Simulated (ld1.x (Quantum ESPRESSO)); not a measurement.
# Chlorine: generating and testing a PAW potential, part 2 of 2

Task: generate the file, and judge it by its errors in other configurations, its logarithmic derivatives, its ghosts and its cutoff.

ld1.x (Quantum ESPRESSO) 7.5; LDA (PZ), scalar-relativistic. Step numbers count through all parts.

## Step 3: Transferability test

Cl.test.in reads:

```
 &input
   title='Cl', zed=17., rel=1, dft='PZ', iswitch=2,
   config='[Ne] 3s2 3p3.5'
 /
 &test
   file_pseudo='Cl.UPF', nconf=10,
   configts(1)='2s2 2p6 3s2 3p3.5',
   configts(2)='2s2 2p6 3s2 3p5',
   configts(3)='2s2 2p6 3s2 3p4',
   configts(4)='2s2 2p6 3s2 3p3',
   configts(5)='2s2 2p6 3s2 3p1',
   configts(6)='2s2 2p5 3s2 3p5',
   configts(7)='2s2 2p6 3s2 3p5.3',
   configts(8)='2s1 2p6 3s2 3p5',
   configts(9)='2s2 2p6 3s2 3p3.5', lsdts(9)=1,
   configts(10)='2s2 2p6 3s2 3p5', lsdts(10)=1
 /
```

Started as:

```console
$ ld1.x < Cl.test.in > Cl.test.out
```

Cl.test.out, the pseudopotential blocks:

```text
     ---------------------- Testing the pseudopotential ----------------------

     Cl
     scalar relativistic calculation

     atomic number is 17.00   valence charge is 15.00
     dft =SLA  PZ   NOGX NOGC   lsd =0 sic =0 latt =0  beta=0.20 tr2=1.0E-14
     mesh =1157 r(mesh) = 101.16842 xmin = -7.00 dx = 0.01250

     n l     nl             e AE (Ry)        e PS (Ry)    De AE-PS (Ry)
     1 0     2S   1( 2.00)      -19.97566      -19.97560       -0.00006
     2 1     2P   1( 6.00)      -15.56329      -15.56317       -0.00012
     2 0     3S   1( 2.00)       -2.81546       -2.81551        0.00006
     3 1     3P   1( 3.50)       -1.87245       -1.87234       -0.00011

     eps = 8.9E-15  iter = 12

     Etot =    -918.378513 Ry,    -459.189257 Ha,  -12495.176220 eV
     Etotps =  -380.019943 Ry,    -190.009971 Ha,   -5170.434724 eV

     Ekin =     370.671933 Ry,     185.335967 Ha,    5043.248575 eV
     Encl =    -923.710753 Ry,    -461.855377 Ha,  -12567.725042 eV
     Ehrt =     225.297624 Ry,     112.648812 Ha,    3065.330331 eV
     Ecxc =     -52.278747 Ry,     -26.139373 Ha,    -711.288588 eV
     (Ecc =      -0.000001 Ry,      -0.000001 Ha,      -0.000016 eV)

     ---------------------- End of pseudopotential test ----------------------

     ---------------------- Testing the pseudopotential ----------------------

     Cl
     scalar relativistic calculation

     atomic number is 17.00   valence charge is 15.00
     dft =SLA  PZ   NOGX NOGC   lsd =0 sic =0 latt =0  beta=0.20 tr2=1.0E-14
     mesh =1157 r(mesh) = 101.16842 xmin = -7.00 dx = 0.01250

     n l     nl             e AE (Ry)        e PS (Ry)    De AE-PS (Ry)
     1 0     2S   1( 2.00)      -18.50181      -18.50604        0.00423
     2 1     2P   1( 6.00)      -14.08491      -14.08873        0.00382
     2 0     3S   1( 2.00)       -1.52098       -1.52202        0.00104
     3 1     3P   1( 5.00)       -0.63983       -0.63982       -0.00001

     eps = 1.8E-15  iter = 14

     Etot =    -920.230930 Ry,    -460.115465 Ha,  -12520.379635 eV
     Etotps =  -381.872457 Ry,    -190.936229 Ha,   -5195.639468 eV
     dEtot_ae =      -1.852417 Ry
     dEtot_ps =      -1.852515 Ry,   Delta E=       0.000098 Ry

     Ekin =     372.853664 Ry,     186.426832 Ha,    5072.932532 eV
     Encl =    -946.525953 Ry,    -473.262976 Ha,  -12878.141647 eV
     Ehrt =     245.224368 Ry,     122.612184 Ha,    3336.447497 eV
     Ecxc =     -53.424537 Ry,     -26.712268 Ha,    -726.877851 eV
     (Ecc =      -0.000001 Ry,      -0.000001 Ha,      -0.000016 eV)

     ---------------------- End of pseudopotential test ----------------------

     ---------------------- Testing the pseudopotential ----------------------

     Cl
     scalar relativistic calculation

     atomic number is 17.00   valence charge is 15.00
     dft =SLA  PZ   NOGX NOGC   lsd =0 sic =0 latt =0  beta=0.20 tr2=1.0E-14
     mesh =1157 r(mesh) = 101.16842 xmin = -7.00 dx = 0.01250

     n l     nl             e AE (Ry)        e PS (Ry)    De AE-PS (Ry)
     1 0     2S   1( 2.00)      -19.44226      -19.44407        0.00181
     2 1     2P   1( 6.00)      -15.02786      -15.02945        0.00159
     2 0     3S   1( 2.00)       -2.35650       -2.35701        0.00050
     3 1     3P   1( 4.00)       -1.43407       -1.43402       -0.00005

     eps = 9.4E-15  iter = 11

     Etot =    -919.204028 Ry,    -459.602014 Ha,  -12506.407922 eV
     Etotps =  -380.845486 Ry,    -190.422743 Ha,   -5181.666809 eV
     dEtot_ae =      -0.825515 Ry
     dEtot_ps =      -0.825543 Ry,   Delta E=       0.000028 Ry

     Ekin =     371.648115 Ry,     185.824058 Ha,    5056.530207 eV
     Encl =    -932.048696 Ry,    -466.024348 Ha,  -12681.168538 eV
     Ehrt =     232.248003 Ry,     116.124002 Ha,    3159.895061 eV
     Ecxc =     -52.692908 Ry,     -26.346454 Ha,    -716.923539 eV
     (Ecc =      -0.000001 Ry,      -0.000001 Ha,      -0.000016 eV)

     ---------------------- End of pseudopotential test ----------------------

     ---------------------- Testing the pseudopotential ----------------------

     Cl
     scalar relativistic calculation

     atomic number is 17.00   valence charge is 15.00
     dft =SLA  PZ   NOGX NOGC   lsd =0 sic =0 latt =0  beta=0.20 tr2=1.0E-14
     mesh =1157 r(mesh) = 101.16842 xmin = -7.00 dx = 0.01250

     n l     nl             e AE (Ry)        e PS (Ry)    De AE-PS (Ry)
     1 0     2S   1( 2.00)      -20.54716      -20.54482       -0.00234
     2 1     2P   1( 6.00)      -16.13742      -16.13522       -0.00219
     2 0     3S   1( 2.00)       -3.29786       -3.29735       -0.00051
     3 1     3P   1( 3.00)       -2.33468       -2.33448       -0.00020

     eps = 6.6E-16  iter = 11

     Etot =    -917.327770 Ry,    -458.663885 Ha,  -12480.880132 eV
     Etotps =  -378.969190 Ry,    -189.484595 Ha,   -5156.138507 eV
     dEtot_ae =       1.050743 Ry
     dEtot_ps =       1.050753 Ry,   Delta E=      -0.000009 Ry

     Ekin =     369.427166 Ry,     184.713583 Ha,    5026.312650 eV
     Encl =    -914.687246 Ry,    -457.343623 Ha,  -12444.953974 eV
     Ehrt =     218.129229 Ry,     109.064614 Ha,    2967.799345 eV
     Ecxc =     -51.838339 Ry,     -25.919169 Ha,    -705.296528 eV
     (Ecc =      -0.000001 Ry,      -0.000001 Ha,      -0.000016 eV)

     ---------------------- End of pseudopotential test ----------------------

     ---------------------- Testing the pseudopotential ----------------------

     Cl
     scalar relativistic calculation

     atomic number is 17.00   valence charge is 15.00
     dft =SLA  PZ   NOGX NOGC   lsd =0 sic =0 latt =0  beta=0.20 tr2=1.0E-14
     mesh =1157 r(mesh) = 101.16842 xmin = -7.00 dx = 0.01250

     n l     nl             e AE (Ry)        e PS (Ry)    De AE-PS (Ry)
     1 0     2S   1( 2.00)      -23.17887      -23.16425       -0.01462  !
     2 1     2P   1( 6.00)      -18.78624      -18.77334       -0.01290  !
     2 0     3S   1( 2.00)       -5.42404       -5.42031       -0.00374
     3 1     3P   1( 1.00)       -4.38710       -4.38626       -0.00083

     eps = 8.2E-15  iter = 17

     Etot =    -910.656609 Ry,    -455.328305 Ha,  -12390.114366 eV
     Etotps =  -372.298538 Ry,    -186.149269 Ha,   -5065.379659 eV
     dEtot_ae =       7.721904 Ry
     dEtot_ps =       7.721405 Ry,   Delta E=       0.000499 Ry

     Ekin =     361.525347 Ry,     180.762673 Ha,    4918.802925 eV
     Encl =    -872.118160 Ry,    -436.059080 Ha,  -11865.772057 eV
     Ehrt =     188.176488 Ry,      94.088244 Ha,    2560.271553 eV
     Ecxc =     -49.882213 Ry,     -24.941106 Ha,    -678.682080 eV
     (Ecc =      -0.000001 Ry,      -0.000001 Ha,      -0.000016 eV)

     ---------------------- End of pseudopotential test ----------------------

     ---------------------- Testing the pseudopotential ----------------------

     Cl
     scalar relativistic calculation

     atomic number is 17.00   valence charge is 15.00
     dft =SLA  PZ   NOGX NOGC   lsd =0 sic =0 latt =0  beta=0.20 tr2=1.0E-14
     mesh =1157 r(mesh) = 101.16842 xmin = -7.00 dx = 0.01250

     n l     nl             e AE (Ry)        e PS (Ry)    De AE-PS (Ry)
     1 0     2S   1( 2.00)      -21.12349      -21.06770       -0.05579  !
     2 1     2P   1( 5.00)      -16.86963      -16.81979       -0.04984  !
     2 0     3S   1( 2.00)       -2.58022       -2.58232        0.00211
     3 1     3P   1( 5.00)       -1.61303       -1.61013       -0.00290

     eps = 8.0E-15  iter = 19

     Etot =    -904.783537 Ry,    -452.391769 Ha,  -12310.207151 eV
     Etotps =  -366.448513 Ry,    -183.224256 Ha,   -4985.786013 eV
     dEtot_ae =      13.594976 Ry
     dEtot_ps =      13.571430 Ry,   Delta E=       0.023546 Ry

     Ekin =     352.402205 Ry,     176.201102 Ha,    4794.676254 eV
     Encl =    -885.525800 Ry,    -442.762900 Ha,  -12048.192283 eV
     Ehrt =     217.359794 Ry,     108.679897 Ha,    2957.330658 eV
     Ecxc =     -50.684712 Ry,     -25.342356 Ha,    -689.600642 eV
     (Ecc =      -0.000001 Ry,      -0.000001 Ha,      -0.000016 eV)

     ---------------------- End of pseudopotential test ----------------------

     ---------------------- Testing the pseudopotential ----------------------

     Cl
     scalar relativistic calculation

     atomic number is 17.00   valence charge is 15.00
     dft =SLA  PZ   NOGX NOGC   lsd =0 sic =0 latt =0  beta=0.20 tr2=1.0E-14
     mesh =1157 r(mesh) = 101.16842 xmin = -7.00 dx = 0.01250

     n l     nl             e AE (Ry)        e PS (Ry)    De AE-PS (Ry)
     1 0     2S   1( 2.00)      -18.25694      -18.26157        0.00463
     2 1     2P   1( 6.00)      -13.83967      -13.84385        0.00418
     2 0     3S   1( 2.00)       -1.29614       -1.29726        0.00112
     3 1     3P   1( 5.30)       -0.42695       -0.42694       -0.00001

     eps = 9.8E-15  iter = 26

     Etot =    -920.390592 Ry,    -460.195296 Ha,  -12522.551944 eV
     Etotps =  -382.032133 Ry,    -191.016066 Ha,   -5197.811960 eV
     dEtot_ae =      -2.012079 Ry
     dEtot_ps =      -2.012190 Ry,   Delta E=       0.000111 Ry

     Ekin =     373.037604 Ry,     186.518802 Ha,    5075.435168 eV
     Encl =    -950.242113 Ry,    -475.121057 Ha,  -12928.702584 eV
     Ehrt =     248.785394 Ry,     124.392697 Ha,    3384.897728 eV
     Ecxc =     -53.613018 Ry,     -26.806509 Ha,    -729.442271 eV
     (Ecc =      -0.000001 Ry,      -0.000001 Ha,      -0.000016 eV)

     ---------------------- End of pseudopotential test ----------------------

     ---------------------- Testing the pseudopotential ----------------------

     Cl
     scalar relativistic calculation

     atomic number is 17.00   valence charge is 15.00
     dft =SLA  PZ   NOGX NOGC   lsd =0 sic =0 latt =0  beta=0.20 tr2=1.0E-14
     mesh =1157 r(mesh) = 101.16842 xmin = -7.00 dx = 0.01250

     n l     nl             e AE (Ry)        e PS (Ry)    De AE-PS (Ry)
     1 0     2S   1( 1.00)      -21.00382      -20.94537       -0.05845  !
     2 1     2P   1( 6.00)      -16.69417      -16.63757       -0.05659  !
     2 0     3S   1( 2.00)       -2.57840       -2.58130        0.00291
     3 1     3P   1( 5.00)       -1.60870       -1.60533       -0.00337

     eps = 6.3E-15  iter = 21

     Etot =    -900.501031 Ry,    -450.250515 Ha,  -12251.940684 eV
     Etotps =  -362.170285 Ry,    -181.085143 Ha,   -4927.577760 eV
     dEtot_ae =      17.877482 Ry
     dEtot_ps =      17.849658 Ry,   Delta E=       0.027824 Ry

     Ekin =     349.179670 Ry,     174.589835 Ha,    4750.831440 eV
     Encl =    -879.196288 Ry,    -439.598144 Ha,  -11962.074889 eV
     Ehrt =     218.633532 Ry,     109.316766 Ha,    2974.660741 eV
     Ecxc =     -50.787200 Ry,     -25.393600 Ha,    -690.995051 eV
     (Ecc =      -0.000001 Ry,      -0.000001 Ha,      -0.000016 eV)

     ---------------------- End of pseudopotential test ----------------------

     ---------------------- Testing the pseudopotential ----------------------

     Cl
     scalar relativistic calculation

     atomic number is 17.00   valence charge is 15.00
     dft =SLA  PZ   NOGX NOGC   lsd =1 sic =0 latt =0  beta=0.20 tr2=1.0E-14
     mesh =1157 r(mesh) = 101.16842 xmin = -7.00 dx = 0.01250

     n l     nl             e AE (Ry)        e PS (Ry)    De AE-PS (Ry)
     1 0     2S   1( 1.00)      -19.97938      -19.97913       -0.00025
     2 1     2P   1( 3.00)      -15.57158      -15.57114       -0.00045
     2 0     3S   1( 1.00)       -2.89160       -2.89168        0.00008
     3 1     3P   1( 3.00)       -1.94341       -1.94331       -0.00011
     1 0     2S   2( 1.00)      -19.93791      -19.93789       -0.00002
     2 1     2P   2( 3.00)      -15.52008      -15.52010        0.00002
     2 0     3S   2( 1.00)       -2.69801       -2.69805        0.00004
     3 1     3P   2( 0.50)       -1.76360       -1.76344       -0.00015

     eps = 7.8E-15  iter = 11

     Etot =    -918.489011 Ry,    -459.244505 Ha,  -12496.679615 eV
     Etotps =  -380.130473 Ry,    -190.065237 Ha,   -5171.938569 eV
     dEtot_ae =      -0.110498 Ry
     dEtot_ps =      -0.110531 Ry,   Delta E=       0.000033 Ry

     Ekin =     370.816192 Ry,     185.408096 Ha,    5045.211310 eV
     Encl =    -924.019976 Ry,    -462.009988 Ha,  -12571.932239 eV
     Ehrt =     225.481658 Ry,     112.740829 Ha,    3067.834243 eV
     Ecxc =     -52.408347 Ry,     -26.204173 Ha,    -713.051882 eV
     (Ecc =      -0.000001 Ry,      -0.000001 Ha,      -0.000016 eV)

     ---------------------- End of pseudopotential test ----------------------

     ---------------------- Testing the pseudopotential ----------------------

     Cl
     scalar relativistic calculation

     atomic number is 17.00   valence charge is 15.00
     dft =SLA  PZ   NOGX NOGC   lsd =1 sic =0 latt =0  beta=0.20 tr2=1.0E-14
     mesh =1157 r(mesh) = 101.16842 xmin = -7.00 dx = 0.01250

     n l     nl             e AE (Ry)        e PS (Ry)    De AE-PS (Ry)
     1 0     2S   1( 1.00)      -18.50615      -18.51035        0.00419
     2 1     2P   1( 3.00)      -14.09090      -14.09463        0.00374
     2 0     3S   1( 1.00)       -1.54928       -1.55034        0.00107
     3 1     3P   1( 3.00)       -0.66499       -0.66498       -0.00001
     1 0     2S   2( 1.00)      -18.49228      -18.49655        0.00428
     2 1     2P   2( 3.00)      -14.07363      -14.07753        0.00390
     2 0     3S   2( 1.00)       -1.48747       -1.48849        0.00102
     3 1     3P   2( 2.00)       -0.61024       -0.61023       -0.00001

     eps = 7.6E-15  iter = 22

     Etot =    -920.244599 Ry,    -460.122300 Ha,  -12520.565618 eV
     Etotps =  -381.886133 Ry,    -190.943066 Ha,   -5195.825533 eV
     dEtot_ae =      -1.866086 Ry
     dEtot_ps =      -1.866190 Ry,   Delta E=       0.000104 Ry

     Ekin =     372.872113 Ry,     186.436056 Ha,    5073.183541 eV
     Encl =    -946.571532 Ry,    -473.285766 Ha,  -12878.761783 eV
     Ehrt =     245.254596 Ry,     122.627298 Ha,    3336.858770 eV
     Ecxc =     -53.441310 Ry,     -26.720655 Ha,    -727.106061 eV
     (Ecc =      -0.000001 Ry,      -0.000001 Ha,      -0.000016 eV)

     ---------------------- End of pseudopotential test ----------------------
```

Excitation and ionisation energies from 2s2 2p6 3s2 3p3.5, with the error of the potential. Spin-polarised rows fill open shells by Hund's rule and count from the unpolarised reference.

```csv
valence configuration,charge,ΔE all-electron (eV),error AE − PS (meV)
2s2 2p6 3s2 3p5,0,-25.203,+1.3
2s2 2p6 3s2 3p4,+1,-11.232,+0.4
2s2 2p6 3s2 3p3,+2,14.296,-0.1
2s2 2p6 3s2 3p1,+4,105.062,+6.8
2s2 2p5 3s2 3p5,+1,184.969,+320
2s2 2p6 3s2 3p5.3,-0.3,-27.376,+1.5
2s1 2p6 3s2 3p5,+1,243.236,+379
2s2 2p6 3s2 3p3.5 (spin-polarised),+1.5,-1.503,+0.4
2s2 2p6 3s2 3p5 (spin-polarised),0,-25.389,+1.4
```

## Step 4: Scattering by logarithmic derivatives

Taken from the files of the generation run. The phase is arctan(r·u′/u) with u = r·R, unwrapped, with energies in Ry. A pole is an energy at which the radial function vanishes at the test radius. The pseudo phase is shifted by a multiple of π to meet the all-electron one at the reference energy. Levels narrower than the energy grid can be missing from the poles. Left out: s, where the overlap operator is not positive , so their phases aren't trusted. The last column is the largest difference on the grid between −1 and +1 Ry.

| channel | radius (bohr) | reference (Ry) | poles AE | poles PS | window around the reference with phases within 0.05 rad (Ry) | largest difference near zero (rad) |
| --- | --- | --- | --- | --- | --- | --- |
| p | 0.90 | -1.87 | -14.44 | -14.44 | the whole range | 0.000 |

Phases (rad) along the scan:

```tsv
E (Ry)	p AE	p PS
-22.00	1.238	1.238
-20.80	1.205	1.205
-19.60	1.151	1.151
-18.40	1.045	1.045
-17.20	0.712	0.711
-16.00	-0.845	-0.846
-14.80	-1.507	-1.506
-13.60	-1.664	-1.663
-12.40	-1.737	-1.737
-11.20	-1.785	-1.785
-10.00	-1.823	-1.823
-8.80	-1.856	-1.856
-7.60	-1.890	-1.890
-6.40	-1.925	-1.925
-5.20	-1.965	-1.965
-4.00	-2.011	-2.011
-2.80	-2.067	-2.067
-1.60	-2.136	-2.136
-0.40	-2.227	-2.227
0.80	-2.350	-2.350
2.00	-2.522	-2.522
3.20	-2.761	-2.762
4.40	-3.075	-3.076
```

## Step 5: Cutoff and ghost test in a Bessel basis

This step uses the generator's waves and projectors in a separate script. Basis: spherical Bessel functions vanishing at 20 bohr, q² up to the cutoff; potential fixed at the reference.

No cutoffs are read. The overlap operator is not positive in s (lowest eigenvalue -2.292), so the test is not defined there. The ghost test is not conclusive.

## Step 6: What came out

What follows sums up all 2 parts.

| quantity | value |
| --- | --- |
| cutoffs | not determined |
| bound ghosts | not determined |
| largest test error (AE − PS), unpolarised tests | +379 meV, for 2s1 2p6 3s2 3p5 |
| largest phase difference near zero energy, channels read | 0.000 rad |
| lowest eigenvalue of the overlap (Bessel basis) | -2.292 (s) |
| density cutoff estimated by the generator | 924 Ry |

**Reading.** The overlap operator is not positive definite in s, so a plane-wave run would break down once the basis is large enough. The worst unpolarised test, 2s1 2p6 3s2 3p5, is off by 379 meV on 243.2 eV; by total energies transferability rates as fair for so large an energy. That test lies far up in energy; among those under 40 eV, nearer to bonding, the largest error is 1.5 meV. No cutoffs are read. Ghosts could not be judged. Near zero energy the phases of the channels with partial waves that could be evaluated agree within 0.001 rad. These are tests on the free atom; a crystal test is still owed.

The calculation behind this took 1.4 s of wall time on one thread (processor not recorded).
